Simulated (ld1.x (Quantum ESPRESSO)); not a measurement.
# A TM potential for fluorine, from input to tests

Do these settings give a usable potential? It is generated, then checked for transferability, scattering, ghosts and hardness.

Program: ld1.x (Quantum ESPRESSO) 7.5. Reference atom: LDA (PW92), scalar-relativistic, spherical and spin-unpolarised. All values are calculated.

## 1. Starting point

Typed settings, in words:

- element: fluorine (F, Z = 9)
- type: norm-conserving Troullier–Martins (Kleinman–Bylander form)
- frozen core: [He]
- valence charge: 7
- reference configuration: 2s2 2p3 (charge +2)
- partial waves: 2s (bound): rc 0.50 bohr; 3d channel at 0.25 Ry: rc 1.35 bohr; 2p (bound): rc 1.55 bohr
- local potential: the p channel
- core correction: Bessel-smoothed model core inside 0.25 bohr

The outer shells as boxes (Hund's rule for the drawing; the calculation is spin-unpolarised):

```
[He] core
2s [↑↓]
2p [↑ ][↑ ][↑ ]
```

An earlier all-electron run gives the scale for the radii.

All-electron outer shells of the reference configuration (LDA (PW92), scalar-relativistic, ld1.x):

| shell | level (eV) | outermost node (bohr) | outermost maximum (bohr) |
| --- | --- | --- | --- |
| 2s | -67.61 | 0.24 | 0.73 |
| 2p | -49.12 | – | 0.65 |
| 3d | -7.50 | – | 3.17 |
| 4f | -3.47 | – | 7.69 |

## 2. Generating the potential

The input, F.in:

```
 &input
   title='F', zed=9., rel=1, dft='PW', iswitch=3,
   config='[He] 2s2 2p3 3d-2',
   nld=3, rlderiv=1.70, eminld=-7.0, emaxld=5.0, deld=0.02
 /
 &inputp
   pseudotype=2, tm=.true., lloc=1,
   nlcc=.true., new_core_ps=.true., rcore=0.25,
   file_pseudopw='F.UPF', file_wfcaegen='ae.wfc', file_wfcncgen='nc.wfc', file_beta='beta', file_chi='chi'
 /
3
2S  1  0   2.00   0.00  0.50  0.50  0.0
3D  3  2  -2.00   0.25  1.35  1.35  0.0
2P  2  1   3.00   0.00  1.55  1.55  0.0
 &test
   configts(1)='2s2 2p3'
 /
```

On the command line:

```console
ld1.x < F.in > F.out
```

What the program wrote to F.out (without the banner and most projector matrices):

```text
     Program LD1 v.7.5
     --------------------------- All-electron run ----------------------------

     F
     scalar relativistic calculation

     atomic number is  9.00
     dft =PW   lsd =0 sic =0 latt =0  beta=0.20 tr2=1.0E-14
     Exchange-correlation= PW
                           (   1   4   0   0   0   0   0)
     mesh =1105 r(mesh) =  99.76081 a.u. xmin = -7.00 dx = 0.01250
     1 Ry =  13.60569312 eV, c = 137.03599908

     n l     nl                  e(Ry)          e(Ha)          e(eV)
     1 0     1S 1( 2.00)       -51.8720       -25.9360      -705.7545
     2 0     2S 1( 2.00)        -4.9695        -2.4848       -67.6138
     2 1     2P 1( 3.00)        -3.6103        -1.8051       -49.1204

     final scf error:  4.2E-15 reached in  21 iterations

     Etot =    -194.109079 Ry,     -97.054540 Ha,   -2640.988564 eV

     Ekin =     193.751031 Ry,      96.875515 Ha,    2636.117068 eV
     Encl =    -445.900232 Ry,    -222.950116 Ha,   -6066.781714 eV
     Eh   =      75.022809 Ry,      37.511405 Ha,    1020.737319 eV
     Exc  =     -16.982688 Ry,      -8.491344 Ha,    -231.061236 eV

     normalization and overlap integrals

     s(1S/1S) =  1.000000  <r> =   0.1771  <r2> =    0.0423  r(max) =   0.1154
     s(2S/2S) =  1.000000  <r> =   0.9224  <r2> =    1.0157  r(max) =   0.7336
     s(2P/2P) =  1.000000  <r> =   0.8955  <r2> =    1.0088  r(max) =   0.6474

     ------------------------ End of All-electron run ------------------------

     --------------------- Generating NC pseudopotential ---------------------

      Generating local pot.: lloc=1, matching radius rcloc =   1.5500

      Computing core charge for nlcc:

       r > 0.25 : true rho core
      Core charge pseudized with two Bessel functions
      Integrated core pseudo-charge :   1.61

      Wfc   2S  rcut= 0.498  Using Troullier-Martins method

      Wfc   3D  rcut= 1.354  Using Troullier-Martins method

     ------------------- End of pseudopotential generation -------------------

     [... the all-electron block is printed once more ...]


     Computing logarithmic derivative in   1.70582
     Computing logarithmic derivative in   1.70582
     Computing the partial wave expansion
     R is outside the sphere for l=    0 j= 0.00
       no projector for channel:   1
     R is outside the sphere for l=    2 j= 0.00

     ---------------------- Testing the pseudopotential ----------------------

     F
     scalar relativistic calculation

     atomic number is  9.00   valence charge is  7.00
     dft =PW   lsd =0 sic =0 latt =0  beta=0.20 tr2=1.0E-14
     mesh =1105 r(mesh) =  99.76081 xmin = -7.00 dx = 0.01250

     n l     nl             e AE (Ry)        e PS (Ry)    De AE-PS (Ry)
     1 0     2S   1( 2.00)       -4.96952       -4.96945       -0.00007
     2 1     2P   1( 3.00)       -3.61028       -3.61029        0.00000

     eps = 3.3E-16  iter = 12

     Etot =    -194.109079 Ry,     -97.054540 Ha,   -2640.988564 eV
     Etotps =   -49.644701 Ry,     -24.822350 Ha,    -675.450563 eV

     Ekin =      26.485293 Ry,      13.242646 Ha,     360.350768 eV
     Encl =     -93.467729 Ry,     -46.733865 Ha,   -1271.693243 eV
     Ehrt =      24.535087 Ry,      12.267544 Ha,     333.816869 eV
     Ecxc =     -13.048864 Ry,      -6.524432 Ha,    -177.538841 eV
     (Ecc =      -6.197610 Ry,      -3.098805 Ha,     -84.322786 eV)
     Epseu=       5.851513 Ry,       2.925756 Ha,      79.613884 eV

     ---------------------- End of pseudopotential test ----------------------
```

Run time: 1.1 s. Hardware: 1 thread of Neoverse-V1, shared host. (Generation and the later configuration tests together.)

All-electron and pseudo partial waves u(r) = r·R(r), from the program's wave files:

| r (bohr) | 2s AE | 2s PS |
| --- | --- | --- |
| 0.078 | -0.4853 | 0.1530 |
| 0.155 | -0.3649 | 0.2740 |
| 0.232 | -0.0509 | 0.3606 |
| 0.310 | 0.2892 | 0.4535 |
| 0.388 | 0.5803 | 0.6059 |
| 0.465 | 0.7982 | 0.7984 |
| 0.542 | 0.9471 | 0.9471 |
| 0.620 | 1.0362 | 1.0362 |
| 0.698 | 1.0754 | 1.0754 |
| 0.775 | 1.0764 | 1.0764 |
| 0.852 | 1.0501 | 1.0501 |
| 0.930 | 1.0041 | 1.0041 |
| 1.008 | 0.9454 | 0.9454 |
| 1.085 | 0.8802 | 0.8802 |
| 1.162 | 0.8115 | 0.8115 |
| 1.240 | 0.7412 | 0.7412 |
| 1.318 | 0.6723 | 0.6723 |
| 1.395 | 0.6071 | 0.6071 |
| 1.472 | 0.5454 | 0.5454 |
| 1.550 | 0.4871 | 0.4871 |
| 1.628 | 0.4333 | 0.4333 |
| 1.705 | 0.3848 | 0.3848 |
| 1.782 | 0.3406 | 0.3406 |
| 1.860 | 0.3002 | 0.3002 |
| 1.938 | 0.2639 | 0.2639 |
| 2.015 | 0.2319 | 0.2319 |

## 3. Configuration tests

The input, F.test.in:

```
 &input
   title='F', zed=9., rel=1, dft='PW', iswitch=2,
   config='[He] 2s2 2p3 3d-2'
 /
 &test
   file_pseudo='F.UPF', nconf=10,
   configts(1)='2s2 2p3',
   configts(2)='2s2 2p5',
   configts(3)='2s2 2p4',
   configts(4)='2s2 2p2',
   configts(5)='2s1 2p6',
   configts(6)='2s1 2p5',
   configts(7)='2s2 2p4.5',
   configts(8)='2s2 2p1',
   configts(9)='2s2 2p3', lsdts(9)=1,
   configts(10)='2s2 2p5', lsdts(10)=1
 /
```

On the command line:

```console
ld1.x < F.test.in > F.test.out
```

F.test.out, the pseudopotential blocks:

```text
     ---------------------- Testing the pseudopotential ----------------------

     F
     scalar relativistic calculation

     atomic number is  9.00   valence charge is  7.00
     dft =PW   lsd =0 sic =0 latt =0  beta=0.20 tr2=1.0E-14
     mesh =1105 r(mesh) =  99.76081 xmin = -7.00 dx = 0.01250

     n l     nl             e AE (Ry)        e PS (Ry)    De AE-PS (Ry)
     1 0     2S   1( 2.00)       -4.96952       -4.96945       -0.00007
     2 1     2P   1( 3.00)       -3.61028       -3.61029        0.00000

     eps = 3.3E-16  iter = 12

     Etot =    -194.109079 Ry,     -97.054540 Ha,   -2640.988564 eV
     Etotps =   -49.644701 Ry,     -24.822350 Ha,    -675.450563 eV

     Ekin =      26.485293 Ry,      13.242646 Ha,     360.350768 eV
     Encl =     -93.467729 Ry,     -46.733865 Ha,   -1271.693243 eV
     Ehrt =      24.535087 Ry,      12.267544 Ha,     333.816869 eV
     Ecxc =     -13.048864 Ry,      -6.524432 Ha,    -177.538841 eV
     (Ecc =      -6.197610 Ry,      -3.098805 Ha,     -84.322786 eV)
     Epseu=       5.851513 Ry,       2.925756 Ha,      79.613884 eV

     ---------------------- End of pseudopotential test ----------------------

     ---------------------- Testing the pseudopotential ----------------------

     F
     [...]
     n l     nl             e AE (Ry)        e PS (Ry)    De AE-PS (Ry)
     1 0     2S   1( 2.00)       -2.17916       -2.14883       -0.03033  !
     2 1     2P   1( 5.00)       -0.83019       -0.82247       -0.00772  !

     eps = 2.5E-15  iter = 12

     Etot =    -198.377594 Ry,     -99.188797 Ha,   -2699.064669 eV
     Etotps =   -53.914854 Ry,     -26.957427 Ha,    -733.548953 eV
     dEtot_ae =      -4.268515 Ry
     dEtot_ps =      -4.270153 Ry,   Delta E=       0.001638 Ry

     [...]
     ---------------------- End of pseudopotential test ----------------------

     ---------------------- Testing the pseudopotential ----------------------

     F
     [...]
     n l     nl             e AE (Ry)        e PS (Ry)    De AE-PS (Ry)
     1 0     2S   1( 2.00)       -3.46006       -3.44617       -0.01389  !
     2 1     2P   1( 4.00)       -2.09172       -2.09470        0.00297

     eps = 5.6E-15  iter = 12

     Etot =    -196.940115 Ry,     -98.470057 Ha,   -2679.506764 eV
     Etotps =   -52.479549 Ry,     -26.239775 Ha,    -714.020640 eV
     dEtot_ae =      -2.831035 Ry
     dEtot_ps =      -2.834848 Ry,   Delta E=       0.003813 Ry

     [...]
     ---------------------- End of pseudopotential test ----------------------

     ---------------------- Testing the pseudopotential ----------------------

     F
     [...]
     n l     nl             e AE (Ry)        e PS (Ry)    De AE-PS (Ry)
     1 0     2S   1( 2.00)       -6.67111       -6.66468       -0.00643  !
     2 1     2P   1( 2.00)       -5.35437       -5.31282       -0.04155  !

     eps = 2.3E-16  iter = 12

     Etot =    -189.644761 Ry,     -94.822381 Ha,   -2580.248426 eV
     Etotps =   -45.196780 Ry,     -22.598390 Ha,    -614.933515 eV
     dEtot_ae =       4.464318 Ry
     dEtot_ps =       4.447921 Ry,   Delta E=       0.016397 Ry

     [...]
     ---------------------- End of pseudopotential test ----------------------

     ---------------------- Testing the pseudopotential ----------------------

     F
     [...]
     n l     nl             e AE (Ry)        e PS (Ry)    De AE-PS (Ry)
     1 0     2S   1( 1.00)       -2.21471       -2.18231       -0.03241  !
     2 1     2P   1( 6.00)       -0.86015       -0.85435       -0.00580  !

     eps = 3.8E-17  iter = 12

     Etot =    -197.025824 Ry,     -98.512912 Ha,   -2680.672904 eV
     Etotps =   -52.587679 Ry,     -26.293840 Ha,    -715.491826 eV
     dEtot_ae =      -2.916745 Ry
     dEtot_ps =      -2.942979 Ry,   Delta E=       0.026233 Ry

     [...]
     ---------------------- End of pseudopotential test ----------------------

     ---------------------- Testing the pseudopotential ----------------------

     F
     [...]
     n l     nl             e AE (Ry)        e PS (Ry)    De AE-PS (Ry)
     1 0     2S   1( 1.00)       -3.47299       -3.46249       -0.01049  !
     2 1     2P   1( 5.00)       -2.09887       -2.11080        0.01193  !

     eps = 6.1E-15  iter = 12

     Etot =    -195.568878 Ry,     -97.784439 Ha,   -2660.850136 eV
     Etotps =   -51.127968 Ry,     -25.563984 Ha,    -695.631438 eV
     dEtot_ae =      -1.459799 Ry
     dEtot_ps =      -1.483267 Ry,   Delta E=       0.023468 Ry

     [...]
     ---------------------- End of pseudopotential test ----------------------

     ---------------------- Testing the pseudopotential ----------------------

     F
     [...]
     n l     nl             e AE (Ry)        e PS (Ry)    De AE-PS (Ry)
     1 0     2S   1( 2.00)       -2.78764       -2.76474       -0.02291  !
     2 1     2P   1( 4.50)       -1.42591       -1.42370       -0.00222

     eps = 4.1E-15  iter = 12

     Etot =    -197.816709 Ry,     -98.908354 Ha,   -2691.433431 eV
     Etotps =   -53.356459 Ry,     -26.678230 Ha,    -725.951608 eV
     dEtot_ae =      -3.707629 Ry
     dEtot_ps =      -3.711758 Ry,   Delta E=       0.004129 Ry

     [...]
     ---------------------- End of pseudopotential test ----------------------

     ---------------------- Testing the pseudopotential ----------------------

     F
     [...]
     n l     nl             e AE (Ry)        e PS (Ry)    De AE-PS (Ry)
     1 0     2S   1( 2.00)       -8.54051       -8.49222       -0.04829  !
     2 1     2P   1( 1.00)       -7.30165       -7.15797       -0.14368  !

     eps = 7.8E-15  iter =  7

     Etot =    -183.332949 Ry,     -91.666474 Ha,   -2494.371840 eV
     Etotps =   -38.971537 Ry,     -19.485768 Ha,    -530.234770 eV
     dEtot_ae =      10.776130 Ry
     dEtot_ps =      10.673164 Ry,   Delta E=       0.102967 Ry

     [...]
     ---------------------- End of pseudopotential test ----------------------

     ---------------------- Testing the pseudopotential ----------------------

     F
     [...]
     n l     nl             e AE (Ry)        e PS (Ry)    De AE-PS (Ry)
     1 0     2S   1( 1.00)       -5.14127       -5.15378        0.01251  !
     2 1     2P   1( 3.00)       -3.79226       -3.79832        0.00606  !
     1 0     2S   2( 1.00)       -4.64160       -4.63126       -0.01034  !
     2 1     2P   2( 0.00)       -3.26529       -3.26769        0.00239

     eps = 2.4E-17  iter = 12

     Etot =    -194.496816 Ry,     -97.248408 Ha,   -2646.263988 eV
     Etotps =   -50.033627 Ry,     -25.016813 Ha,    -680.742174 eV
     dEtot_ae =      -0.387737 Ry
     dEtot_ps =      -0.388926 Ry,   Delta E=       0.001190 Ry

     [...]
     ---------------------- End of pseudopotential test ----------------------

     ---------------------- Testing the pseudopotential ----------------------

     F
     [...]
     n l     nl             e AE (Ry)        e PS (Ry)    De AE-PS (Ry)
     1 0     2S   1( 1.00)       -2.23352       -2.20557       -0.02795  !
     2 1     2P   1( 3.00)       -0.88314       -0.87654       -0.00660  !
     1 0     2S   2( 1.00)       -2.11374       -2.08096       -0.03279  !
     2 1     2P   2( 2.00)       -0.76702       -0.75831       -0.00871  !

     eps = 1.3E-15  iter = 12

     Etot =    -198.406610 Ry,     -99.203305 Ha,   -2699.459451 eV
     Etotps =   -53.944390 Ry,     -26.972195 Ha,    -733.950817 eV
     dEtot_ae =      -4.297531 Ry
     dEtot_ps =      -4.299689 Ry,   Delta E=       0.002158 Ry

     [...]
     ---------------------- End of pseudopotential test ----------------------
```

The tests as a table, with energies relative to 2s2 2p3. Spin-polarised rows fill open shells by Hund's rule and count from the unpolarised reference.

| valence configuration | charge | ΔE all-electron (eV) | error AE − PS (meV) |
| --- | --- | --- | --- |
| 2s2 2p5 | 0 | -58.076 | +22 |
| 2s2 2p4 | +1 | -38.518 | +52 |
| 2s2 2p2 | +3 | 60.740 | +223 |
| 2s1 2p6 | 0 | -39.684 | +357 |
| 2s1 2p5 | +1 | -19.862 | +319 |
| 2s2 2p4.5 | +0.5 | -50.445 | +56 |
| 2s2 2p1 | +4 | 146.617 | +1401 |
| 2s2 2p3 (spin-polarised) | +2 | -5.275 | +16 |
| 2s2 2p5 (spin-polarised) | 0 | -58.471 | +29 |

## 4. Logarithmic derivatives

Taken from the files of the generation run. The phase is arctan(r·u′/u) with u = r·R, unwrapped, with energies in Ry. A pole is an energy at which the radial function vanishes at the test radius. The pseudo phase is shifted by a multiple of π to meet the all-electron one at the reference energy. Levels narrower than the energy grid can be missing from the poles. The last column is the largest difference on the grid between −1 and +1 Ry.

```tsv
channel	radius (bohr)	reference (Ry)	poles AE	poles PS	window around the reference with phases within 0.05 rad (Ry)	largest difference near zero (rad)
s	1.71	-4.97	-4.40	-4.39	below -0.7	0.197
p	1.71	-3.61	-3.07	-3.06	below -0.7	0.216
d	1.71	0.25	4.88	4.40	below 5.0	0.003
```

Phases (rad) along the scan:

| E (Ry) | p AE | p PS | d AE | d PS |
| --- | --- | --- | --- | --- |
| -7.00 | 1.283 | 1.287 | 1.339 | 1.338 |
| -6.48 | 1.259 | 1.264 | 1.329 | 1.328 |
| -5.96 | 1.225 | 1.231 | 1.318 | 1.317 |
| -5.44 | 1.174 | 1.182 | 1.305 | 1.304 |
| -4.92 | 1.080 | 1.091 | 1.290 | 1.289 |
| -4.40 | 0.834 | 0.852 | 1.272 | 1.271 |
| -3.88 | -0.390 | -0.378 | 1.252 | 1.250 |
| -3.36 | -1.422 | -1.420 | 1.226 | 1.225 |
| -2.84 | -1.643 | -1.635 | 1.194 | 1.193 |
| -2.32 | -1.743 | -1.729 | 1.153 | 1.151 |
| -1.80 | -1.814 | -1.792 | 1.098 | 1.096 |
| -1.28 | -1.879 | -1.846 | 1.019 | 1.017 |
| -0.76 | -1.950 | -1.901 | 0.900 | 0.898 |
| -0.24 | -2.040 | -1.964 | 0.704 | 0.703 |
| 0.28 | -2.167 | -2.042 | 0.360 | 0.360 |
| 0.80 | -2.366 | -2.150 | -0.176 | -0.178 |
| 1.32 | -2.702 | -2.307 | -0.704 | -0.713 |
| 1.84 | -3.217 | -2.553 | -1.038 | -1.051 |
| 2.36 | -3.735 | -2.933 | -1.230 | -1.247 |
| 2.88 | -4.075 | -3.410 | -1.349 | -1.369 |
| 3.40 | -4.275 | -3.819 | -1.430 | -1.455 |
| 3.92 | -4.399 | -4.088 | -1.490 | -1.520 |
| 4.44 | -4.481 | -4.257 | -1.537 | -1.575 |
| 4.96 | -4.541 | -4.369 | -1.576 | -1.626 |

## 5. Cutoff and ghost test in a Bessel basis

This step uses the generator's waves and projectors in a separate script. Basis: spherical Bessel functions vanishing at 20 bohr, q² up to the cutoff; potential fixed at the reference.

Even at 400 Ry an occupied level stays 7 mRy from its reference, so no cutoffs are read. The ghost test is not conclusive.

## 6. Results

| quantity | value |
| --- | --- |
| cutoffs | not determined |
| bound ghosts | not determined |
| largest test error (AE − PS), unpolarised tests | +1401 meV, for 2s2 2p1 |
| largest phase difference near zero energy, channels read | 0.216 rad |

In words: The worst unpolarised test, 2s2 2p1, is off by 1401 meV on 146.6 eV; by total energies transferability rates as poor. That test lies far up in energy; among those under 40 eV, nearer to bonding, the largest error is 357 meV. Even at 400 Ry an occupied level stays 7 mRy from its reference, so no cutoffs are read. Ghosts could not be judged. Of the channels read, p scatters worst near zero energy, by up to 0.22 rad. All of this concerns the isolated atom, not yet a solid.
